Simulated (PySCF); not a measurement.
**One shape, several levels: C8H16 (SMILES CC(C)=CC(C)(C)C)**

Wanted: a comparison of 6 runs (BLYP/def2-SVP, CAM-B3LYP/def2-SVP, M06-2X/def2-SVP, PBE/def2-SVP, SVWN5/def2-SVP, revPBE/def2-SVP) of C8H16. 

The calculation is run with PySCF 2.14.0.

## Step 1: Starting point

The species is C8H16 (24 atoms), meant as a singlet with charge 0. As SMILES, `CC(C)=CC(C)(C)C`. The coordinates come from a PBE0-D4/def2-TZVP relaxation. This is one conformer, not always the lowest.

Some bond lengths: C1–C2 1.497 Å, C2–C3 1.499 Å, C2–C4 1.334 Å, C4–C5 1.517 Å, C5–C6 1.531 Å, C5–C7 1.530 Å, C5–C8 1.531 Å, C1–H9 1.086 Å, C1–H10 1.096 Å, C1–H11 1.096 Å, C3–H12 1.096 Å, C3–H13 1.091 Å, C3–H14 1.096 Å, C4–H15 1.089 Å, C6–H16 1.094 Å, C6–H17 1.093 Å. Some angles: C1–C2–C3 113.5°, C1–C2–C4 126.3°, C3–C2–C4 120.1°, C2–C4–C5 130.5°, C4–C5–C6 111.5°, C4–C5–C7 107.7°, C4–C5–C8 111.5°, C6–C5–C7 107.9°, C6–C5–C8 110.3°, C7–C5–C8 107.9°.

## Step 2: A single-point energy at BLYP/def2-SVP (run 1)

Input file input.py:

```python
from pyscf import gto, dft

mol = gto.M(
    atom=[
    ('C', (-0.251710, -2.081600, -0.685120)),
    ('C', (0.875780, -1.194670, -0.257100)),
    ('C', (2.213950, -1.869320, -0.289940)),
    ('C', (0.776990, 0.078580, 0.128230)),
    ('C', (-0.436870, 0.980920, 0.248820)),
    ('C', (-1.436750, 0.441260, 1.275480)),
    ('C', (0.047220, 2.347300, 0.738000)),
    ('C', (-1.123010, 1.182820, -1.105360)),
    ('H', (-1.224880, -1.599510, -0.662460)),
    ('H', (-0.078720, -2.446920, -1.703390)),
    ('H', (-0.298330, -2.968610, -0.043820)),
    ('H', (2.224050, -2.749210, 0.363010)),
    ('H', (3.014240, -1.199260, 0.026570)),
    ('H', (2.445620, -2.228920, -1.298730)),
    ('H', (1.714750, 0.559110, 0.403810)),
    ('H', (-2.270590, 1.139820, 1.395330)),
    ('H', (-0.957440, 0.315910, 2.249380)),
    ('H', (-1.850360, -0.524640, 0.983840)),
    ('H', (-0.791030, 3.040960, 0.843520)),
    ('H', (0.761190, 2.784130, 0.034320)),
    ('H', (0.540500, 2.262480, 1.710220)),
    ('H', (-0.418580, 1.586670, -1.836540)),
    ('H', (-1.523320, 0.252980, -1.510520)),
    ('H', (-1.952690, 1.889700, -1.007510)),
],
    verbose=3,
    basis='def2-svp',
    charge=0,
    max_memory=1860,
    spin=0,
)

mf = dft.RKS(mol)
mf.xc = 'blyp'
mf.conv_tol = 1e-10
mf.grids.level = 5
mf.kernel()
if not mf.converged:
    mf = mf.newton().run(mf.mo_coeff, mf.mo_occ)

e_final = mf.e_tot
print(f'total energy: {e_final:.8f} hartree')
```

On the command line:

```bash
$ OMP_NUM_THREADS=1 python input.py
```

The program printed:

```text
converged SCF energy = -314.023466646004
total energy: -314.02346665 hartree
```

Run time: 2.1 min. Hardware: 1 thread of Intel Xeon at 2.70GHz, shared host; peak memory 1.8 GiB.

## Step 3: A single-point energy at CAM-B3LYP/def2-SVP (run 2)

Input file input.xyz:

```xyz
24
C8H16
C     -0.251710    -2.081600    -0.685120
C      0.875780    -1.194670    -0.257100
C      2.213950    -1.869320    -0.289940
C      0.776990     0.078580     0.128230
C     -0.436870     0.980920     0.248820
C     -1.436750     0.441260     1.275480
C      0.047220     2.347300     0.738000
C     -1.123010     1.182820    -1.105360
H     -1.224880    -1.599510    -0.662460
H     -0.078720    -2.446920    -1.703390
H     -0.298330    -2.968610    -0.043820
H      2.224050    -2.749210     0.363010
H      3.014240    -1.199260     0.026570
H      2.445620    -2.228920    -1.298730
H      1.714750     0.559110     0.403810
H     -2.270590     1.139820     1.395330
H     -0.957440     0.315910     2.249380
H     -1.850360    -0.524640     0.983840
H     -0.791030     3.040960     0.843520
H      0.761190     2.784130     0.034320
H      0.540500     2.262480     1.710220
H     -0.418580     1.586670    -1.836540
H     -1.523320     0.252980    -1.510520
H     -1.952690     1.889700    -1.007510
```

Input file calc.py:

```python
from pyscf import gto, dft

mol = gto.Mole()
mol.atom = 'input.xyz'
mol.max_memory = 1860
mol.charge = 0
mol.verbose = 3
mol.basis = 'def2-svp'
mol.build()

calc0 = dft.RKS(mol, xc='cam-b3lyp')
calc0.conv_tol = 1e-10
calc0.grids.level = 5
calc0.kernel()
if not calc0.converged:
    calc0 = calc0.newton().run(calc0.mo_coeff, calc0.mo_occ)

e_tot = calc0.e_tot
print(f'total energy: {e_tot:.8f} hartree')
```

On the command line:

```bash
$ OMP_NUM_THREADS=1 python calc.py
```

The program printed:

```text
converged SCF energy = -314.044270936002
total energy: -314.04427094 hartree
```

It took 3.8 min on 1 thread of Intel Xeon at 2.70GHz, shared host; peak memory 1.8 GiB.

Run 3 isn't shown in full; the table further down has it.

## Step 4: A single-point energy at PBE/def2-SVP (run 4)

input.py: that of step 2 with these lines changed.

```diff
@@ -29,13 +29,11 @@
 ],
-    verbose=3,
     basis='def2-svp',
-    charge=0,
     max_memory=1860,
     spin=0,
+    verbose=4,
 )
 
-mf = dft.RKS(mol)
-mf.xc = 'blyp'
+mf = dft.RKS(mol, xc='pbe')
+mf.grids.level = 5
 mf.conv_tol = 1e-10
-mf.grids.level = 5
 mf.kernel()
```

On the command line:

```bash
$ OMP_NUM_THREADS=1 python input.py
```

The program printed:

```text
PySCF version 2.14.0

[... 97 lines left out ...]
converged SCF energy = -313.787475598576
total energy: -313.78747560 hartree
```

It took 2 min on 1 thread of Intel Xeon at 2.70GHz, shared host; peak memory 1.8 GiB.

Run 5 isn't shown in full; the table further down has it.

## Step 5: A single-point energy at revPBE/def2-SVP (run 6)

Input file run.py:

```python
from pyscf import gto, dft

mol = gto.Mole()
mol.atom = '''
C       -0.251710      -2.081600      -0.685120
C        0.875780      -1.194670      -0.257100
C        2.213950      -1.869320      -0.289940
C        0.776990       0.078580       0.128230
C       -0.436870       0.980920       0.248820
C       -1.436750       0.441260       1.275480
C        0.047220       2.347300       0.738000
C       -1.123010       1.182820      -1.105360
H       -1.224880      -1.599510      -0.662460
H       -0.078720      -2.446920      -1.703390
H       -0.298330      -2.968610      -0.043820
H        2.224050      -2.749210       0.363010
H        3.014240      -1.199260       0.026570
H        2.445620      -2.228920      -1.298730
H        1.714750       0.559110       0.403810
H       -2.270590       1.139820       1.395330
H       -0.957440       0.315910       2.249380
H       -1.850360      -0.524640       0.983840
H       -0.791030       3.040960       0.843520
H        0.761190       2.784130       0.034320
H        0.540500       2.262480       1.710220
H       -0.418580       1.586670      -1.836540
H       -1.523320       0.252980      -1.510520
H       -1.952690       1.889700      -1.007510
'''
mol.basis = 'def2-svp'
mol.max_memory = 1860
mol.verbose = 3
mol.build()

ks = dft.RKS(mol)
ks.xc = 'revpbe'
ks.grids.level = 5
ks.conv_tol = 1e-10
ks.kernel()
if not ks.converged:
    ks = ks.newton().run(ks.mo_coeff, ks.mo_occ)

energy = ks.e_tot
print('E(%s) = %.9f' % ('REVPBE', energy))
```

On the command line:

```bash
$ OMP_NUM_THREADS=1 python run.py
```

The program printed:

```text
converged SCF energy = -314.137121928061
E(REVPBE) = -314.137121928
```

Wall time 2 min (1 thread of Intel Xeon at 2.70GHz, shared host); peak memory 1.8 GiB.

## Step 6: All runs side by side

| run | level | energy (Eh) | dipole moment (D) | HOMO energy (eV) | LUMO energy (eV) | wall time |
| --- | --- | --- | --- | --- | --- | --- |
| 1 | BLYP/def2-SVP | -314.023467 | 0.43 | -5.31 | -0.05 | 2.1 min |
| 2 | CAM-B3LYP/def2-SVP | -314.044271 | 0.41 | -7.89 | 1.99 | 3.8 min |
| 3 | M06-2X/def2-SVP | -314.067733 | 0.40 | -7.79 | 1.68 | 3.8 min |
| 4 | PBE/def2-SVP | -313.787476 | 0.44 | -5.48 | -0.22 | 2 min |
| 5 | SVWN5/def2-SVP | -311.262590 | 0.50 | -5.60 | -0.40 | 76 s |
| 6 | revPBE/def2-SVP | -314.137122 | 0.42 | -5.43 | -0.14 | 2 min |

## Step 7: Results

```
            quantity          value
 run 6: total energy  -314.13712 Eh
run 6: dipole moment         0.42 D
  run 6: HOMO energy       -5.43 eV
  run 6: LUMO energy       -0.14 eV
run 6: HOMO–LUMO gap        5.29 eV
```

What this shows: The dipole moment (its size) runs from 0.40 D (M06-2X/def2-SVP) to 0.50 D (SVWN5/def2-SVP). The HOMO–LUMO gap runs from 5.20 eV (SVWN5/def2-SVP) to 9.88 eV (CAM-B3LYP/def2-SVP). Totals of different functionals can't be ranked against each other. All runs together took 15 min, the longest 3.8 min.
